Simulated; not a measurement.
# HfPb3: which structure is lowest, part 2 of 3

Aim: relax 2 candidate structures of HfPb3 by the same steps and rank them by energy.

DFT PBE, scalar-relativistic, plane waves, PAW. The steps go on from the part before.

### Step 4. The relaxation (candidate A)

input.yaml reads:

```yaml
crystal:
  lattice:
    - [0.0, 3.8541333587, 3.8541333587]
    - [3.8541333587, 0.0, 3.8541333587]
    - [3.8541333587, 3.8541333587, 0.0]
  atoms:
    - { symbol: Hf, position: [0.0, 0.0, 0.0] }
    - { symbol: Pb, position: [0.5, 0.5, 0.5] }
    - { symbol: Pb, position: [0.25, 0.25, 0.25] }
    - { symbol: Pb, position: [0.75, 0.75, 0.75] }
basis:
  ecutwfc: 420
kpoints:
  mp_grid: { grid: [10, 10, 10] }
hamiltonian:
  xc: pbe
scf:
  occupations: { method: gaussian, width: 0.1 }
output:
  forces: true
  stress: true
  eigenvalues: true
relax:
  adjacent_minimum: "off"
  f_tol: 0.01
  max_steps: 80
  cell: { stress_tol: 0.05 }
```

Launch:

```console
$ dft run input.yaml --threads 1 --pin off --max-ram 2560MiB --backend cpu --events-out ev --progress --plain --runs-dir out
```

Log:

```text
Warning: RAYON_NUM_THREADS=1 ignored (pool sized by the plan → 1); use --threads N
Engine: dft, x86_64-unknown-linux-gnu
Pseudopotentials: kind: paw
Pseudopotential: Hf, paw, valence charge 26, recommended cutoff 420 eV (normal), Hf.paw
Pseudopotential: Pb, paw, valence charge 14, recommended cutoff 420 eV (normal), Pb.paw
Functional definition: PBE
  parameter kappa = 0.804
  parameter beta = 0.06672455060314922
  exchange = pbe_x(kappa = kappa, mu = beta*pi^2/3)
  correlation = pbe_c(beta = beta)
Crystal: 4 atoms, lattice volume = 114.501 Å³
Basis set: ecut = 420 eV, 2229 PW (Γ), exchange–correlation on 80×80×80 points (8 copies of the dense FFT grid, shifted against one another)
Bands: 41, of which v1, the nominal top of the filled ones, is band 34 counted from 1 (33 counted from 0)
Symmetry: 48 space group operations
Space group: Fm-3m (ITA 225), of the structure as read, at distance tolerance 4.9e-5 Å
k-points: 47 of 1000
Non-local potential: Hf, projectors of the file, l = 0: 3, l = 1: 2, l = 2: 2, l = 3: 3
Non-local potential: Pb, projectors of the file, l = 0: 2, l = 1: 2, l = 2: 2, l = 3: 2
PAW form: soft (Blöchl's): semilocal exchange-correlation on the pseudo side does not see the compensation charge
PAW one-centre angular grid: Hf, 590 points (default); XC on 64 Gauss nodes
PAW one-centre angular grid: Pb, 590 points (default); XC on 64 Gauss nodes
Initial density: superposition of atomic densities (neutral atoms: chi_scale 0, normalization atom), corrected by the library's trained network
Initial wavefunctions: pseudopotential atomic-orbital guess
Functional: x = pbe(κ = 0.804, μ = 0.2195149727645171), c = pbe(β = 0.06672455060314922)
SCF iter   1: F=—  HF=-51439.131742 eV  |F-HF|=—  |Δ(HF+E_count)|=         —  Δρ=2.78e-3  dr2=2.23e-2  ethr=1.77e-3  ⟨swp⟩=7.7  Hψ=7966  notcnv=0
preconditioner: auto → Kerker (q_TF=auto, 2.501 Å⁻¹)  [metal: Δε(μ)=0.019 eV  Ē_g=14.585 eV  σ=0.100 eV  W_gap=0.11  n_scr=26 (ndim 8)  ℏωp=26.9 eV  f_vac=0.000  D(μ)=3.60/eV (n_scr^D=26)]
SCF iter   2: F=—  HF=-51439.129988 eV  |F-HF|=—  |Δ(HF+E_count)|=   1.75e-3  Δρ=1.41e-3  dr2=3.02e-3  ethr=3.28e-5  ⟨swp⟩=2.3  Hψ=3588  notcnv=0
SCF iter   3: F=—  HF=-51439.129798 eV  |F-HF|=—  |Δ(HF+E_count)|=   1.90e-4  Δρ=5.63e-4  dr2=4.85e-4  ethr=4.45e-6  ⟨swp⟩=2.0  Hψ=2594  notcnv=0
SCF iter   4: F=—  HF=-51439.129630 eV  |F-HF|=—  |Δ(HF+E_count)|=   1.69e-4  Δρ=3.53e-4  dr2=1.59e-4  ethr=7.14e-7  ⟨swp⟩=2.0  Hψ=3473  notcnv=0
SCF iter   5: F=—  HF=-51439.129625 eV  |F-HF|=—  |Δ(HF+E_count)|=   4.89e-6  Δρ=7.16e-5  dr2=7.63e-6  ethr=2.34e-7  ⟨swp⟩=2.0  Hψ=2083  notcnv=0
SCF iter   6: F=—  HF=-51439.129622 eV  |F-HF|=—  |Δ(HF+E_count)|=   2.57e-6  Δρ=2.44e-5  dr2=7.59e-7  ethr=1.12e-8  ⟨swp⟩=2.0  Hψ=3473  notcnv=0
SCF iter   7: F=-51439.129622 eV  HF=-51439.129622 eV  |F-HF|=1.32e-8  |Δ(HF+E_count)|=   5.56e-8  Δρ=4.76e-6  dr2=2.70e-8  ethr=1.47e-10  ⟨swp⟩=9.6  Hψ=9515  notcnv=0
SCF 1 converged in 7 iterations: F = -51439.129622 eV  dr2 = 2.70e-8
relax step   1: F+E_penalty+E_count = -51439.12962202 eV  Δ(F+E_penalty+E_count) = +0.000e0 eV  max|allowed force component| = 2.776e-17 eV/Å  Δτ_max = 0.0000 Å  P = -0.424 GPa  Ω = 114.501 Å³  (7 SCF iters, dr2 threshold 1.00e-7 eV, accepted)
Crystal: 4 atoms, lattice volume = 113.261 Å³
Initial density: handed on by an earlier stage of this run
Initial wavefunctions: those handed on with the density
iter 1 solved again at ethr=7.76e-6 eV; its pass at ethr=3.10e-3 eV (dr2=5.28e-3 eV) is discarded
SCF iter   1: F=—  HF=-51439.131823 eV  |F-HF|=—  |Δ(HF+E_count)|=         —  Δρ=1.20e-3  dr2=5.70e-3  ethr=7.76e-6  ⟨swp⟩=2.0  Hψ=9228  notcnv=0
preconditioner: auto → Kerker (q_TF=auto, 2.506 Å⁻¹)  [metal: Δε(μ)=0.018 eV  Ē_g=14.583 eV  σ=0.100 eV  W_gap=0.10  n_scr=26 (ndim 8)  ℏωp=27.0 eV  f_vac=0.000  D(μ)=3.82/eV (n_scr^D=26)]
SCF iter   2: F=—  HF=-51439.130937 eV  |F-HF|=—  |Δ(HF+E_count)|=   8.86e-4  Δρ=3.87e-4  dr2=5.41e-4  ethr=7.76e-6  ⟨swp⟩=2.0  Hψ=2051  notcnv=0
SCF iter   3: F=—  HF=-51439.130839 eV  |F-HF|=—  |Δ(HF+E_count)|=   9.71e-5  Δρ=1.67e-4  dr2=6.96e-5  ethr=7.95e-7  ⟨swp⟩=2.0  Hψ=2610  notcnv=0
SCF iter   4: F=—  HF=-51439.130794 eV  |F-HF|=—  |Δ(HF+E_count)|=   4.58e-5  Δρ=7.78e-5  dr2=8.58e-6  ethr=1.02e-7  ⟨swp⟩=2.0  Hψ=3532  notcnv=0
SCF iter   5: F=—  HF=-51439.130796 eV  |F-HF|=—  |Δ(HF+E_count)|=   1.90e-6  Δρ=3.52e-5  dr2=1.20e-6  ethr=1.26e-8  ⟨swp⟩=2.0  Hψ=3528  notcnv=0
SCF iter   6: F=-51439.130795 eV  HF=-51439.130795 eV  |F-HF|=6.10e-8  |Δ(HF+E_count)|=   8.95e-7  Δρ=5.83e-6  dr2=1.07e-7  ethr=5.88e-10  ⟨swp⟩=7.0  Hψ=8583  notcnv=0
SCF 2 converged in 6 iterations: F = -51439.130795 eV  dr2 = 1.07e-7
relax step   2: F+E_penalty+E_count = -51439.13079464 eV  Δ(F+E_penalty+E_count) = -1.173e-3 eV  max|allowed force component| = 2.053e-16 eV/Å  Δτ_max = 0.0000 Å  P = +0.174 GPa  Ω = 113.261 Å³  energy of the carried Pulay correction = +1.816e-4 eV  (6 SCF iters, dr2 threshold 4.00e-7 eV, accepted)
Crystal: 4 atoms, lattice volume = 113.619 Å³
iter 1 solved again at ethr=6.59e-7 eV; its pass at ethr=3.10e-3 eV (dr2=4.48e-4 eV) is discarded
SCF iter   1: F=—  HF=-51439.131023 eV  |F-HF|=—  |Δ(HF+E_count)|=         —  Δρ=3.44e-4  dr2=4.68e-4  ethr=6.59e-7  ⟨swp⟩=2.0  Hψ=9034  notcnv=0
preconditioner: auto → Kerker (q_TF=auto, 2.505 Å⁻¹)  [metal: Δε(μ)=0.009 eV  Ē_g=14.589 eV  σ=0.100 eV  W_gap=0.05  n_scr=26 (ndim 8)  ℏωp=27.0 eV  f_vac=0.000  D(μ)=3.71/eV (n_scr^D=26)]
SCF iter   2: F=—  HF=-51439.130954 eV  |F-HF|=—  |Δ(HF+E_count)|=   6.92e-5  Δρ=1.13e-4  dr2=4.48e-5  ethr=6.59e-7  ⟨swp⟩=2.0  Hψ=2061  notcnv=0
SCF iter   3: F=—  HF=-51439.130938 eV  |F-HF|=—  |Δ(HF+E_count)|=   1.56e-5  Δρ=5.08e-5  dr2=6.52e-6  ethr=6.59e-8  ⟨swp⟩=2.0  Hψ=2620  notcnv=0
SCF iter   4: F=—  HF=-51439.130933 eV  |F-HF|=—  |Δ(HF+E_count)|=   4.52e-6  Δρ=2.17e-5  dr2=6.49e-7  ethr=9.59e-9  ⟨swp⟩=2.0  Hψ=3532  notcnv=0
SCF iter   5: F=—  HF=-51439.130934 eV  |F-HF|=—  |Δ(HF+E_count)|=   2.17e-7  Δρ=1.19e-5  dr2=1.31e-7  ethr=1.11e-10  ⟨swp⟩=7.0  Hψ=8851  notcnv=0
SCF iter   6: F=-51439.130934 eV  HF=-51439.130934 eV  |F-HF|=1.81e-8  |Δ(HF+E_count)|=   1.07e-7  Δρ=1.92e-6  dr2=8.34e-9  ethr=1.11e-10  ⟨swp⟩=4.4  Hψ=6939  notcnv=0
SCF 3 converged in 6 iterations: F = -51439.130934 eV  dr2 = 8.34e-9
relax step   3: F+E_penalty+E_count = -51439.13093351 eV  Δ(F+E_penalty+E_count) = -1.389e-4 eV  max|allowed force component| = 2.301e-16 eV/Å  Δτ_max = 0.0000 Å  P = -0.002 GPa  Ω = 113.619 Å³  energy of the carried Pulay correction = +1.289e-4 eV  (6 SCF iters, dr2 threshold 7.58e-8 eV, accepted)
Initial wavefunctions: pseudopotential atomic-orbital guess (no wavefunctions were taken with the density)
iter 1 solved again at ethr=2.21e-8 eV; its pass at ethr=3.10e-3 eV (dr2=1.51e-5 eV) is discarded
SCF iter   1: F=—  HF=-51439.130814 eV  |F-HF|=—  |Δ(HF+E_count)|=         —  Δρ=1.04e-5  dr2=3.08e-8  ethr=2.21e-8  ⟨swp⟩=3.9  Hψ=13753  notcnv=0
preconditioner: auto → Kerker (q_TF=auto, 2.505 Å⁻¹)  [metal: Δε(μ)=0.010 eV  Ē_g=14.586 eV  σ=0.100 eV  W_gap=0.06  n_scr=26 (ndim 8)  ℏωp=27.0 eV  f_vac=0.000  D(μ)=3.74/eV (n_scr^D=26)]
SCF iter   2: F=—  HF=-51439.130812 eV  |F-HF|=—  |Δ(HF+E_count)|=   1.90e-6  Δρ=6.46e-6  dr2=3.21e-8  ethr=4.53e-11  ⟨swp⟩=3.0  Hψ=3891  notcnv=0
SCF iter   3: F=—  HF=-51439.130812 eV  |F-HF|=—  |Δ(HF+E_count)|=   1.70e-9  Δρ=3.28e-6  dr2=3.99e-9  ethr=4.53e-11  ⟨swp⟩=2.0  Hψ=3269  notcnv=0
SCF iter   4: F=—  HF=-51439.130812 eV  |F-HF|=—  |Δ(HF+E_count)|=   1.13e-9  Δρ=1.43e-6  dr2=9.34e-10  ethr=5.87e-12  ⟨swp⟩=2.1  Hψ=2576  notcnv=0
SCF iter   5: F=—  HF=-51439.130812 eV  |F-HF|=—  |Δ(HF+E_count)|=  1.60e-10  Δρ=3.33e-7  dr2=6.99e-11  ethr=1.37e-12  ⟨swp⟩=2.1  Hψ=2737  notcnv=0
SCF iter   6: F=-51439.130812 eV  HF=-51439.130812 eV  |F-HF|=7.28e-12  |Δ(HF+E_count)|=  7.28e-12  Δρ=5.84e-8  dr2=4.39e-12  ethr=1.00e-12  ⟨swp⟩=5.8  Hψ=6663  notcnv=0
SCF 4 converged in 6 iterations: F = -51439.130812 eV  dr2 = 4.39e-12
relax step   4: F+E_penalty+E_count = -51439.13081217 eV  Δ(F+E_penalty+E_count) = +1.213e-4 eV  max|allowed force component| = 2.394e-16 eV/Å  Δτ_max = 0.0000 Å  P = -0.003 GPa  Ω = 113.619 Å³  stress off target by 2.53e-3 GPa  SCF on the basis re-selected at this cell (its energy is not comparable with the rows above)  (6 SCF iters)
basis re-selected at this cell: Δ(F+E_penalty+E_count) = +1.213e-4 eV, ΔP = -0.000 GPa vs the last step (what re-selecting the basis moved, of the pressure what is left beyond the Pulay correction that the steps carried, after the strain that the cell walked since its last selection, with what the two solves' SCF thresholds leave and, on support functions, any second-order correction that the steps lacked; it is no measure of the basis error at this ecutwfc). This SCF's stress stands 2.53e-3 GPa from its target on what of the cell is left free (relax.cell.stress_tol is 5.00e-2 GPa) and its largest allowed force component is 2.39e-16 eV/Å (relax.f_tol is 1.00e-2 eV/Å): within both
SCF converged after 6 iterations
Free energy (F): -51439.130812 eV
Harris-Foulkes:  -51439.130812 eV  (|F-HF|=7.28e-12)
Internal energy: -51439.112132 eV  (E = F + TS)
E sigma→0 (E₀):  -51439.121472 eV
Entropy (-TS):   -0.018681 eV (-4.670 meV/atom)
Fermi energy:    12.825528 eV
--- Per-component energies (eV) ---
  E_band       = -206.706523
  E_kinetic    = 1289.119006
  E_local      = -9292.711225  (includes V_loc(G=0)·N_el)
  E_nonlocal   = -196.309719
  E_hartree    = 4118.626895
  E_xc         = -959.968022
  E_vxc        = -660.781446  (∫ρ·V_xc dr)
  E_paw        = -38145.775283  (= ΣΔE_a)
  E_vpaw       = 416.722872  (= ΣTr[D̂ρ^β])
  E_aug_tail   = 0.000145  (compensation charges beyond the density's cutoff)
  E_ewald      = -8252.093928
  E_smearing   = -0.018681  (= −TS)
  E_closure    = -0.000000  (closes the sum)
  Σ components = -51439.130812   (vs F -51439.130812, Δ=0.00e0)
--- Forces (eV/Å), atoms counted from 1 ---
  atom   1  Hf    -0.00000000    -0.00000000     0.00000000
  atom   2  Pb     0.00000000     0.00000000     0.00000000
  atom   3  Pb     0.00000000     0.00000000     0.00000000
  atom   4  Pb    -0.00000000    -0.00000000    -0.00000000
  max |Σ_I F_I| component: 5.09e-17 eV/Å
--- Stress (GPa, compression-positive) ---
       -0.002532      -0.000000      -0.000000
       -0.000000      -0.002532      -0.000000
       -0.000000      -0.000000      -0.002532
  P = ⅓ Tr σ = -0.0025 GPa (-0.025 kbar)
--- Band table (eV; the first three rows and the last of 47) ---
  k-point 0: bands = ["-50.5234", "-19.1058", "-19.1058", "-19.1058", "-4.2230", "-4.2230", "-4.2230", "-4.2067", "-4.2067", "-3.9198", "-3.9198", "-3.9198", "-3.8710", "-3.8710", "-3.7809", "-3.7809", "-3.7809", "-3.7508", "-3.7508", "-0.5114", "-0.5114", "-0.5114", "-0.4968", "-0.4968", "-0.4968", "-0.4845", "1.3780", "5.9984", "7.1578", "10.4391", "10.4391", "10.4391", "12.1420", "12.1420", "12.1420", "13.1623", "13.1623", "14.5410", "14.5410", "14.5410", "14.8453"]
  k-point 1: bands = ["-50.5234", "-19.1059", "-19.1058", "-19.1058", "-4.2258", "-4.2258", "-4.2243", "-4.2028", "-4.2028", "-3.9168", "-3.9168", "-3.9134", "-3.8699", "-3.8699", "-3.7881", "-3.7832", "-3.7832", "-3.7531", "-3.7531", "-0.5114", "-0.5113", "-0.5113", "-0.4968", "-0.4968", "-0.4968", "-0.4842", "1.4575", "5.8716", "7.0008", "10.4133", "10.4133", "10.4234", "11.9864", "11.9864", "12.7139", "13.4446", "13.4653", "13.4653", "14.4249", "14.4249", "15.6676"]
  k-point 2: bands = ["-50.5234", "-19.1063", "-19.1059", "-19.1059", "-4.2330", "-4.2330", "-4.2267", "-4.1924", "-4.1924", "-3.9082", "-3.9082", "-3.8956", "-3.8671", "-3.8671", "-3.8090", "-3.7898", "-3.7898", "-3.7595", "-3.7595", "-0.5114", "-0.5111", "-0.5111", "-0.4968", "-0.4968", "-0.4968", "-0.4835", "1.6938", "5.4959", "6.6365", "10.3234", "10.3234", "10.6621", "11.8314", "11.8314", "12.4592", "13.8602", "13.9247", "13.9247", "14.2609", "14.2609", "16.1213"]
  k-point 46: bands = ["-50.5234", "-19.1068", "-19.1065", "-19.1061", "-4.2583", "-4.2452", "-4.2291", "-4.1717", "-4.1487", "-3.9091", "-3.9026", "-3.8859", "-3.8807", "-3.8552", "-3.8206", "-3.8125", "-3.7889", "-3.7829", "-3.7510", "-0.5113", "-0.5109", "-0.5104", "-0.4971", "-0.4968", "-0.4966", "-0.4806", "3.9733", "4.0429", "4.3816", "8.0919", "10.4614", "11.5709", "11.7282", "12.8269", "12.8773", "13.8240", "14.5004", "14.5425", "15.5458", "16.2172", "17.4867"]
--- Relaxed structure (3 steps of the walk, 3 accepted, 1 SCFs on fresh bases) ---
  F+E_penalty+E_count = -51439.13081217 eV   max|allowed force component| = 2.394e-16 eV/Å   (the final SCF, on the basis selected at the relaxed cell)
  cell:  # Å, volume = 113.6192 Å³
    - [4.331066227961251e-34, 3.844210971558574, 3.844210971558574]
    - [3.844210971558574, 9.553822561679232e-35, 3.844210971558574]
    - [3.844210971558574, 3.844210971558574, 3.2482996709709386e-34]
  atoms:
    - { symbol: Hf, position: [1.3166057168663304e-34, -1.2697583674151932e-34, -5.416724780287719e-35] }
    - { symbol: Pb, position: [0.5, 0.5, 0.5] }
    - { symbol: Pb, position: [0.25, 0.25, 0.25] }
    - { symbol: Pb, position: [0.75, 0.75, 0.75] }
```

Wall time 52 s (1 thread of Intel Xeon Platinum 8488C (Sapphire Rapids), shared host); peak memory 0.54 GiB.

Relaxation path:

| step | E - E(step 1) (eV/cell) | largest force component (eV/Å) | pressure (GPa) | volume (Å³) |
| --- | --- | --- | --- | --- |
| 1 | 0.0000 | 0.0000 | -0.42 | 114.50 |
| 2 | -0.0012 | 0.0000 | 0.17 | 113.26 |
| 3 | -0.0013 | 0.0000 | 0.00 | 113.62 |
| 4 | -0.0012 | 0.0000 | 0.00 | 113.62 |

Step 1 is the start. Step 4 repeats the geometry before it on a plane-wave basis chosen anew for that cell, so its energy need not be comparable with the rows above.

Lengths and angles in the start's conventional setting:

|  | before | after | change |
| --- | --- | --- | --- |
| a (Å) | 7.708 | 7.688 | -0.3 % |
| b (Å) | 7.708 | 7.688 | -0.3 % |
| c (Å) | 7.708 | 7.688 | -0.3 % |
| volume (Å³/atom) | 28.63 | 28.40 | -0.8 % |
| shortest distance (Å) | 3.338 | 3.329 | -0.3 % |
| space group (0.01 Å) | Fm-3m | Fm-3m | same |

The run keeps the 48 symmetry operations of the start, so it could not have lowered the symmetry.

### Step 5. Reference for the rattle test (candidate A)

input.yaml reads:

```yaml
crystal:
  lattice:
    - [0.0, -3.8442109716, -3.8442109716]
    - [-3.8442109716, 0.0, -3.8442109716]
    - [3.8442109716, 3.8442109716, -7.6884219431]
  atoms:
    - { symbol: Hf, position: [0.5, 0.5, 0.5] }
    - { symbol: Hf, position: [1.0, 0.0, 0.0] }
    - { symbol: Pb, position: [0.25, 0.25, 0.25] }
    - { symbol: Pb, position: [0.75, 0.75, 0.75] }
    - { symbol: Pb, position: [0.625, 0.625, 0.125] }
    - { symbol: Pb, position: [0.125, 0.125, 0.625] }
    - { symbol: Pb, position: [0.875, 0.875, 0.375] }
    - { symbol: Pb, position: [0.375, 0.375, 0.875] }
basis:
  ecutwfc: 420
kpoints:
  mp_grid: { grid: [6, 6, 6] }
hamiltonian:
  xc: pbe
scf:
  occupations: { method: gaussian, width: 0.1 }
output:
  forces: true
  stress: true
  eigenvalues: true
```

Launch:

```console
$ dft run input.yaml --threads 1 --pin off --max-ram 2560MiB --backend cpu --events-out ev --progress --plain --runs-dir out
```

Log, shortened:

```text
[...]
SCF converged after 8 iterations
Free energy (F): -102878.240670 eV
[...]
E sigma→0 (E₀):  -102878.220354 eV
Entropy (-TS):   -0.040632 eV (-5.079 meV/atom)
Fermi energy:    12.841848 eV
[...]
--- Forces (eV/Å), atoms counted from 1 ---
  atom   1  Hf    -0.00000000    -0.00000000     0.00000000
  atom   2  Hf     0.00000000    -0.00000000    -0.00000000
[...]
  atom   5  Pb    -0.00732269    -0.00732269     0.00732269
  atom   6  Pb    -0.00732269    -0.00732269     0.00732269
  atom   7  Pb     0.00732269     0.00732269    -0.00732269
  atom   8  Pb     0.00732269     0.00732269    -0.00732269
[...]
--- Stress (GPa, compression-positive) ---
        0.129543       0.043853      -0.043853
        0.043853       0.129543      -0.043853
       -0.043853      -0.043853       0.129543
  P = ⅓ Tr σ = 0.1295 GPa (1.295 kbar)
--- Band table (eV; the first three rows and the last of 32) ---
[...]
```

Run time: 28 s. Hardware: 1 thread of Intel Xeon Platinum 8488C (Sapphire Rapids), shared host; peak memory 0.78 GiB.

The cell is 2 times the relaxed one, so that distortions of longer period can show.

(Continued in part 3 of 3.)
